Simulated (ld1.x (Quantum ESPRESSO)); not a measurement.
# Ag: generating and testing a PAW potential

Do these settings give a usable potential? It is generated, then checked for transferability, scattering, ghosts and hardness.

Method: ld1.x (Quantum ESPRESSO) 7.5, LDA (PW92), scalar-relativistic.

### 1 Settings

The settings as typed:

* element: silver (Ag, Z = 47)
* type: PAW
* frozen core: [Ar] 3d10 4s2
* valence charge: 17
* reference configuration: 4p6 4d10 5s0.5 5p0 (charge +0.5)
* partial waves: 5s (bound): rcut 1.80, rcutus 2.45 bohr; 5s channel at 1.75 Ry: rcut 1.80, rcutus 2.45 bohr; 4p (bound): rcut 1.35, rcutus 1.55 bohr; 5p (bound, empty): rcut 1.35, rcutus 1.55 bohr; 4d (bound): rcut 1.45, rcutus 1.95 bohr; 4d channel at 0.35 Ry: rcut 1.45, rcutus 1.95 bohr
* local potential: all-electron potential smoothed inside 1.45 bohr (lloc = -1)
* core correction: Bessel-smoothed model core inside 0.80 bohr
* augmentation charge: BESSEL, radius 1.30 bohr

An earlier all-electron run gives the scale for the radii.

All-electron outer shells of the reference configuration (LDA (PW92), scalar-relativistic, ld1.x):

| shell | level (eV) | outermost node (bohr) | outermost maximum (bohr) |
| --- | --- | --- | --- |
| 3d | -362.81 | – | 0.27 |
| 4s | -99.05 | 0.44 | 0.82 |
| 4p | -62.65 | 0.44 | 0.87 |
| 4d | -11.63 | 0.43 | 1.04 |
| 5s | -8.06 | 1.11 | 2.43 |
| 5p | -3.49 | 1.25 | 3.24 |

### 2 Generating the potential

File Ag.in:

```
 &input
   title='Ag', zed=47., rel=1, dft='PW', iswitch=3,
   config='[Kr] 4d10 5s0.5 5p0',
   nld=3, rlderiv=2.65, eminld=-7.0, emaxld=5.0, deld=0.02
 /
 &inputp
   pseudotype=3, lpaw=.true., tm=.true., lloc=-1, rcloc=1.45,
   nlcc=.true., new_core_ps=.true., rcore=0.80,
   which_augfun='BESSEL', rmatch_augfun=1.30,
   file_pseudopw='Ag.UPF', file_wfcaegen='ae.wfc', file_wfcncgen='nc.wfc', file_beta='beta', file_chi='chi', file_wfcusgen='us.wfc'
 /
6
5S  1  0   0.50   0.00  1.80  2.45  0.0
5S  1  0   0.00   1.75  1.80  2.45  0.0
4P  2  1   6.00   0.00  1.35  1.55  0.0
5P  3  1   0.00   0.00  1.35  1.55  0.0
4D  3  2  10.00   0.00  1.45  1.95  0.0
4D  3  2   0.00   0.35  1.45  1.95  0.0
 &test
   configts(1)='4p6 4d10 5s0.5 5p0'
 /
```

Command:

```
$ ld1.x < Ag.in > Ag.out
```

Output in Ag.out (without the banner and most projector matrices):

```text
     Program LD1 v.7.5
     --------------------------- All-electron run ----------------------------

     Ag
     scalar relativistic calculation

     atomic number is 47.00
     dft =PW   lsd =0 sic =0 latt =0  beta=0.20 tr2=1.0E-14
     Exchange-correlation= PW
                           (   1   4   0   0   0   0   0)
     mesh =1237 r(mesh) =  99.46963 a.u. xmin = -7.00 dx = 0.01250
     1 Ry =  13.60569312 eV, c = 137.03599908

     n l     nl                  e(Ry)          e(Ha)          e(eV)
     1 0     1S 1( 2.00)     -1859.7312      -929.8656    -25302.9326
     2 0     2S 1( 2.00)      -274.1304      -137.0652     -3729.7341
     2 1     2P 1( 6.00)      -246.0795      -123.0398     -3348.0824
     3 0     3S 1( 2.00)       -50.4560       -25.2280      -686.4886
     3 1     3P 1( 6.00)       -41.2423       -20.6212      -561.1306
     4 0     4S 1( 2.00)        -7.2800        -3.6400       -99.0496
     4 1     4P 1( 6.00)        -4.6050        -2.3025       -62.6544
     3 2     3D 1(10.00)       -26.6659       -13.3329      -362.8075
     4 2     4D 1(10.00)        -0.8546        -0.4273       -11.6278
     5 0     5S 1( 0.50)        -0.5925        -0.2963        -8.0618
     5 1     5P 1( 0.00)        -0.2566        -0.1283        -3.4912

     final scf error:  5.4E-15 reached in  31 iterations

     Etot =  -10622.034401 Ry,   -5311.017200 Ha, -144520.140400 eV

     Ekin =   11032.239552 Ry,    5516.119776 Ha,  150101.265798 eV
     Encl =  -25671.867741 Ry,  -12835.933870 Ha, -349283.554374 eV
     Eh   =    4305.669619 Ry,    2152.834810 Ha,   58581.619528 eV
     Exc  =    -288.075831 Ry,    -144.037915 Ha,   -3919.471352 eV

     normalization and overlap integrals

     s(1S/1S) =  1.000000  <r> =   0.0311  <r2> =    0.0013  r(max) =   0.0202
     s(2S/2S) =  1.000000  <r> =   0.1351  <r2> =    0.0215  r(max) =   0.1136
     s(2P/2P) =  1.000000  <r> =   0.1177  <r2> =    0.0169  r(max) =   0.0907
     s(3S/3S) =  1.000000  <r> =   0.3692  <r2> =    0.1559  r(max) =   0.3328
     s(3P/3P) =  1.000000  <r> =   0.3681  <r2> =    0.1574  r(max) =   0.3246
     s(4S/4S) =  1.000000  <r> =   0.9114  <r2> =    0.9426  r(max) =   0.8186
     s(4P/4P) =  1.000000  <r> =   1.0006  <r2> =    1.1502  r(max) =   0.8714
     s(3D/3D) =  1.000000  <r> =   0.3460  <r2> =    0.1427  r(max) =   0.2725
     s(4D/4D) =  1.000000  <r> =   1.4058  <r2> =    2.4431  r(max) =   1.0381
     s(5S/5S) =  1.000000  <r> =   2.9254  <r2> =    9.8240  r(max) =   2.4287
     s(5P/5P) =  1.000000  <r> =   4.0643  <r2> =   19.2917  r(max) =   3.2377

     ------------------------ End of All-electron run ------------------------

     --------------------- Generating PAW atomic setup --------------------

      Generating local potential from pseudized AE potential:
      Matching radius rcloc =   1.4500

      Local pseudo, rcloc= 1.455 Estimated cut-off energy=    11.83 Ry

      Computing core charge for nlcc:

       r > 0.81 : true rho core
      Core charge pseudized with two Bessel functions
      Integrated core pseudo-charge :   6.73
      Wfc-us  5S rcutus= 2.459  Estimated cut-off energy=     7.39 Ry
      Wfc-us  5S rcutus= 2.459  Estimated cut-off energy=    12.41 Ry
      Wfc-us  4P rcutus= 1.568  Estimated cut-off energy=    34.58 Ry
      Wfc-us  5P rcutus= 1.568  Estimated cut-off energy=    63.55 Ry
      Wfc-us  4D rcutus= 1.964  Estimated cut-off energy=    30.46 Ry
      Wfc-us  4D rcutus= 1.964  Estimated cut-off energy=    48.74 Ry

     Required augmentation: BESSEL   radius:    1.300000
     Suggested rho cutoff for augmentation:  57.30 Ry

     Estimated PAW energy = -480.400650 Ryd

     The PAW screened D coefficients
     1.29830     1.54809     0.00000     0.00000     0.00000     0.00000
     1.54809     1.90036     0.00000     0.00000     0.00000     0.00000
     0.00000     0.00000    -0.31409     0.67610     0.00000     0.00000
     0.00000     0.00000     0.67610     0.14934     0.00000     0.00000
     0.00000     0.00000     0.00000     0.00000    -0.75348    -0.30016
     0.00000     0.00000     0.00000     0.00000    -0.30016    -0.25983

     The PAW descreened D coefficients (US)
    -1.03356    -1.13367     0.00000     0.00000     0.00000     0.00000
    -1.13367    -1.20030     0.00000     0.00000     0.00000     0.00000
     0.00000     0.00000     1.91267    -0.62556     0.00000     0.00000
     0.00000     0.00000    -0.62556    -0.71861     0.00000     0.00000
     0.00000     0.00000     0.00000     0.00000     5.41785     2.59298
     0.00000     0.00000     0.00000     0.00000     2.59298     0.79791

     ------------------- End of pseudopotential generation -------------------

     [... the all-electron block is printed once more ...]


     Computing logarithmic derivative in   2.63431
     Computing logarithmic derivative in   2.63431
     Computing the partial wave expansion
     R is outside the sphere for l=    0 j= 0.00
     R is outside the sphere for l=    0 j= 0.00
     R is outside the sphere for l=    1 j= 0.00
     R is outside the sphere for l=    1 j= 0.00
     R is outside the sphere for l=    2 j= 0.00
     R is outside the sphere for l=    2 j= 0.00

     ---------------------- Testing the pseudopotential ----------------------

     Ag
     scalar relativistic calculation

     atomic number is 47.00   valence charge is 17.00
     dft = SLA  PW   NOGX NOGC   lsd =0 sic =0 latt =0  beta=0.20 tr2=1.0E-14
     mesh =1237 r(mesh) =  99.46963 xmin = -7.00 dx = 0.01250

     n l     nl             e AE (Ry)        e PS (Ry)    De AE-PS (Ry)
     2 1     4P   1( 6.00)       -4.60501       -4.60501        0.00000
     3 2     4D   1(10.00)       -0.85463       -0.85463        0.00000
     1 0     5S   1( 0.50)       -0.59253       -0.59254        0.00000
     3 1     5P   1( 0.00)       -0.25660       -0.25660       -0.00000

     eps = 2.8E-15  iter =  5

     Etot =  -10622.034401 Ry,   -5311.017200 Ha, -144520.140400 eV
     Etotps =  -480.400638 Ry,    -240.200319 Ha,   -6536.183662 eV

     Ekin =     327.167788 Ry,     163.583894 Ha,    4451.344523 eV
     Encl =    -713.365971 Ry,    -356.682985 Ha,   -9705.838485 eV
     Ehrt =     193.873383 Ry,      96.936691 Ha,    2637.781751 eV
     Ecxc =    -288.075838 Ry,    -144.037919 Ha,   -3919.471451 eV
     (Ecc =     -14.349003 Ry,      -7.174501 Ha,    -195.228126 eV)

     ---------------------- End of pseudopotential test ----------------------
```

It took 2.2 s on 1 thread of Neoverse-V2, shared host. This counts the later configuration tests of the new file too.

All-electron and pseudo partial waves u(r) = r·R(r), from the program's wave files:

```tsv
r (bohr)	5s AE	5s PS	5p AE	5p PS
0.123	-0.0835	0.0406	-0.0263	-0.0331
0.245	0.1753	0.0810	0.1210	-0.1199
0.368	0.0997	0.1221	0.0677	-0.2316
0.490	-0.1107	0.1633	-0.0605	-0.3296
0.613	-0.2570	0.2052	-0.1601	-0.3843
0.735	-0.2909	0.2472	-0.2011	-0.3803
0.858	-0.2364	0.2897	-0.1914	-0.3223
0.980	-0.1312	0.3319	-0.1476	-0.2299
1.103	-0.0042	0.3740	-0.0845	-0.1251
1.225	0.1229	0.4150	-0.0137	-0.0277
1.348	0.2414	0.4549	0.0588	0.0564
1.470	0.3439	0.4925	0.1278	0.1277
1.593	0.4305	0.5278	0.1923	0.1923
1.715	0.4999	0.5596	0.2502	0.2502
1.838	0.5544	0.5877	0.3022	0.3022
1.960	0.5946	0.6112	0.3474	0.3474
2.083	0.6230	0.6298	0.3868	0.3868
2.205	0.6408	0.6428	0.4202	0.4202
2.328	0.6498	0.6501	0.4485	0.4485
2.450	0.6514	0.6514	0.4718	0.4718
2.573	0.6468	0.6468	0.4907	0.4907
2.695	0.6372	0.6372	0.5054	0.5054
2.818	0.6235	0.6235	0.5166	0.5166
2.940	0.6067	0.6067	0.5244	0.5244
3.063	0.5873	0.5873	0.5293	0.5293
3.185	0.5661	0.5661	0.5315	0.5315
```

(Part 1 of 2 ends here.)
